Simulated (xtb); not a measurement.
# C5H8Zr (ZrCpH3): a first try and a second

Wanted: the energy of C5H8Zr (ZrCpH3), GFN2-xTB.

The results are computed with xtb 6.7.1 later snapshot.

### Step 1. The system as given

C5H8Zr has 14 atoms, charge 0, and is taken as a singlet. SMILES: `[H][Zr+]1234([H])([H])<-[cH]5[cH]->1[cH]->2[cH-]->3[cH]->45`. Geometry: a GFN2-xTB relaxation, a rough one for these elements and not checked as a minimum. This is one conformer, not always the lowest.

Some bond lengths: Zr1–C2 2.568 Å, Zr1–C3 2.580 Å, C2–C3 1.413 Å, Zr1–C4 2.570 Å, C3–C4 1.412 Å, Zr1–C5 2.573 Å, C4–C5 1.416 Å, Zr1–C6 2.577 Å, C2–C6 1.415 Å, C5–C6 1.411 Å, C2–H7 1.085 Å, C3–H8 1.085 Å, C4–H9 1.085 Å, C5–H10 1.085 Å, C6–H11 1.085 Å, Zr1–H12 1.844 Å. Some angles: Zr1–C2–C3 74.5°, Zr1–C2–C6 74.4°, C3–C2–C6 107.9°, C2–Zr1–C3 31.9°, C2–Zr1–C4 52.8°, C2–Zr1–C5 52.8°, C2–Zr1–C6 31.9°, C3–Zr1–C4 31.8°, C3–Zr1–C5 52.7°, C3–Zr1–C6 52.6°.

### Step 2. Try one

File detailed.inp:

```
$scc
   maxiterations=3
$end
```

File mol.xyz:

```xyz
14

Zr    -0.01508     0.00738    -1.53364
C     -1.19115    -0.09330     0.74696
C     -0.44712     1.10814     0.75888
C      0.92424     0.77459     0.73239
C      1.02973    -0.63704     0.72784
C     -0.27535    -1.17206     0.74286
H     -2.26323    -0.17467     0.89398
H     -0.85343     2.10314     0.90878
H      1.74747     1.47012     0.86206
H      1.94755    -1.20321     0.85044
H     -0.53028    -2.21800     0.87936
H      1.70147    -0.00745    -2.20707
H     -0.86856     1.51595    -2.17485
H     -0.90627    -1.47361    -2.18802
```

Run with:

```sh
$ xtb --chrg 0 -I detailed.inp --gfn 2 -- mol.xyz > out.txt
```

Standard output:

```text
* xtb version 6.7.1
   ID    Z sym.   atoms
    1   40 Zr     1
    2    6 C      2-6
    3    1 H      7-14

           -------------------------------------------------
          |                Calculation Setup                |
           -------------------------------------------------

          program call               : xtb --chrg 0 -I detailed.inp --gfn 2 -- mol.xyz
          coordinate file            : mol.xyz
          omp threads                :                     1

molecular fragmentation (1/2 indicates fragments):
11111111111112
# atoms in fragment 1/2:    13     1
 fragment masses (1/2) :      158.33        1.01
CMA distance (Bohr)    :   4.449
constraining FC (au)   :  0.0500

           -------------------------------------------------
          |                 G F N 2 - x T B                 |
           -------------------------------------------------

[... 2 lines left out ...]
        zeta-weighting                 0.500000
[... 34 lines left out ...]
          :  -> SCF convergence          0.1000000E-05 Eh   :
          :  -> wf. convergence          0.1000000E-03 e    :
[... 10 lines left out ...]
   *** convergence criteria cannot be satisfied within 3 iterations ***
[... 1 line left out ...]
         #    Occupation            Energy/Eh            Energy/eV
      -------------------------------------------------------------
         1        2.0000           -0.7447881             -20.2667
       ...           ...                  ...                  ...
        10        2.0000           -0.5184523             -14.1078
        11        2.0000           -0.5183928             -14.1062
        12        2.0000           -0.4790169             -13.0347
[... 8 lines of this table left out ...]
        21                         -0.2350123              -6.3950
       ...                                ...                  ...
        37                          0.8370356              22.7769
      -------------------------------------------------------------
                  HL-Gap            0.1329422 Eh            3.6175 eV
             Fermi-level           -0.3178765 Eh           -8.6499 eV

 SCC (total)                   0 d,  0 h,  0 min,  0.005 sec
 SCC setup                      ...        0 min,  0.000 sec (  1.755%)
 Dispersion                     ...        0 min,  0.000 sec (  1.280%)
 classical contributions        ...        0 min,  0.000 sec (  0.251%)
 integral evaluation            ...        0 min,  0.001 sec ( 21.523%)
 iterations                     ...        0 min,  0.001 sec ( 27.695%)
 molecular gradient             ...        0 min,  0.002 sec ( 44.557%)
 printout                       ...        0 min,  0.000 sec (  2.633%)

########################################################################
[ERROR] Program stopped due to fatal error
-3- Single point calculation terminated
-2- xtb_calculator_singlepoint: Electronic structure method terminated
-1- scf: Self consistent charge iterator did not converge
########################################################################
```

Standard error:

```text
ERROR STOP
Error termination. Backtrace:
abnormal termination of xtb
```

It took 0.03 s on 1 thread of Arm Neoverse V1, shared host.

### Step 3. Reading the log

The run stopped without converging.

The telling line is `1- scf: Self consistent charge iterator did not converge`. 

### Step 4. The mended input

File input.inp:

```
$scc
   maxiterations=250
$end
```

File start.xyz:

```xyz
14
start
Zr    -0.01508     0.00738    -1.53364
C     -1.19115    -0.09330     0.74696
C     -0.44712     1.10814     0.75888
C      0.92424     0.77459     0.73239
C      1.02973    -0.63704     0.72784
C     -0.27535    -1.17206     0.74286
H     -2.26323    -0.17467     0.89398
H     -0.85343     2.10314     0.90878
H      1.74747     1.47012     0.86206
H      1.94755    -1.20321     0.85044
H     -0.53028    -2.21800     0.87936
H      1.70147    -0.00745    -2.20707
H     -0.86856     1.51595    -2.17485
H     -0.90627    -1.47361    -2.18802
```

Run with:

```sh
$ xtb -I input.inp --gfn2 -- start.xyz > out.txt
```

Standard output (excerpt; [...] marks lines left out):

```text
* xtb version 6.7.1
[...]
          :  # basis functions                  38          :
[...]
          :  # electrons                        32          :
[...]
          :  Hamiltonian                  GFN2-xTB          :
[...]
          :  net charge                          0          :
          :  unpaired electrons                  0          :
[...]
   *** convergence criteria satisfied after 14 iterations ***
[...]
         ::                     SUMMARY                     ::
         :::::::::::::::::::::::::::::::::::::::::::::::::::::
         :: total energy             -16.417130562008 Eh    ::
         :: gradient norm              0.000978515065 Eh/a0 ::
         :: HOMO-LUMO gap              2.438696084912 eV    ::
         ::.................................................::
         :: SCC energy               -16.661763457688 Eh    ::
         :: -> isotropic ES            0.023208809353 Eh    ::
         :: -> anisotropic ES         -0.001438108099 Eh    ::
         :: -> anisotropic XC          0.007430198154 Eh    ::
         :: -> dispersion             -0.013530115966 Eh    ::
         :: repulsion energy           0.244632895680 Eh    ::
         :: add. restraining           0.000000000000 Eh    ::
         :: total charge              -0.000000000000 e     ::
         :::::::::::::::::::::::::::::::::::::::::::::::::::::
[...]
        16        2.0000           -0.3782791             -10.2935 (HOMO)
        17                         -0.2886587              -7.8548 (LUMO)
[...]
molecular dipole:
                 x           y           z       tot (Debye)
 q only:        0.021      -0.009       1.232
   full:        0.020      -0.008       0.874       2.222
molecular quadrupole (traceless):
[...]
          | TOTAL ENERGY              -16.417130562008 Eh   |
          | GRADIENT NORM               0.000978515065 Eh/α |
          | HOMO-LUMO GAP               2.438696084912 eV   |
           -------------------------------------------------
[...]
```

Standard error:

```text
normal termination of xtb
```

It took 0.03 s on 1 thread of Arm Neoverse V1, shared host.

### Step 5. Summary of results

Level: GFN2-xTB.

| quantity | value |
| --- | --- |
| total energy | -16.41713 Eh |
| dipole moment | 2.22 D |
| HOMO energy | -10.29 eV |
| LUMO energy | -7.85 eV |
| HOMO–LUMO gap | 2.44 eV |
| dispersion energy | -35.52 kJ/mol |
| mean polarisability (D4 model) | 91.0 bohr³ |
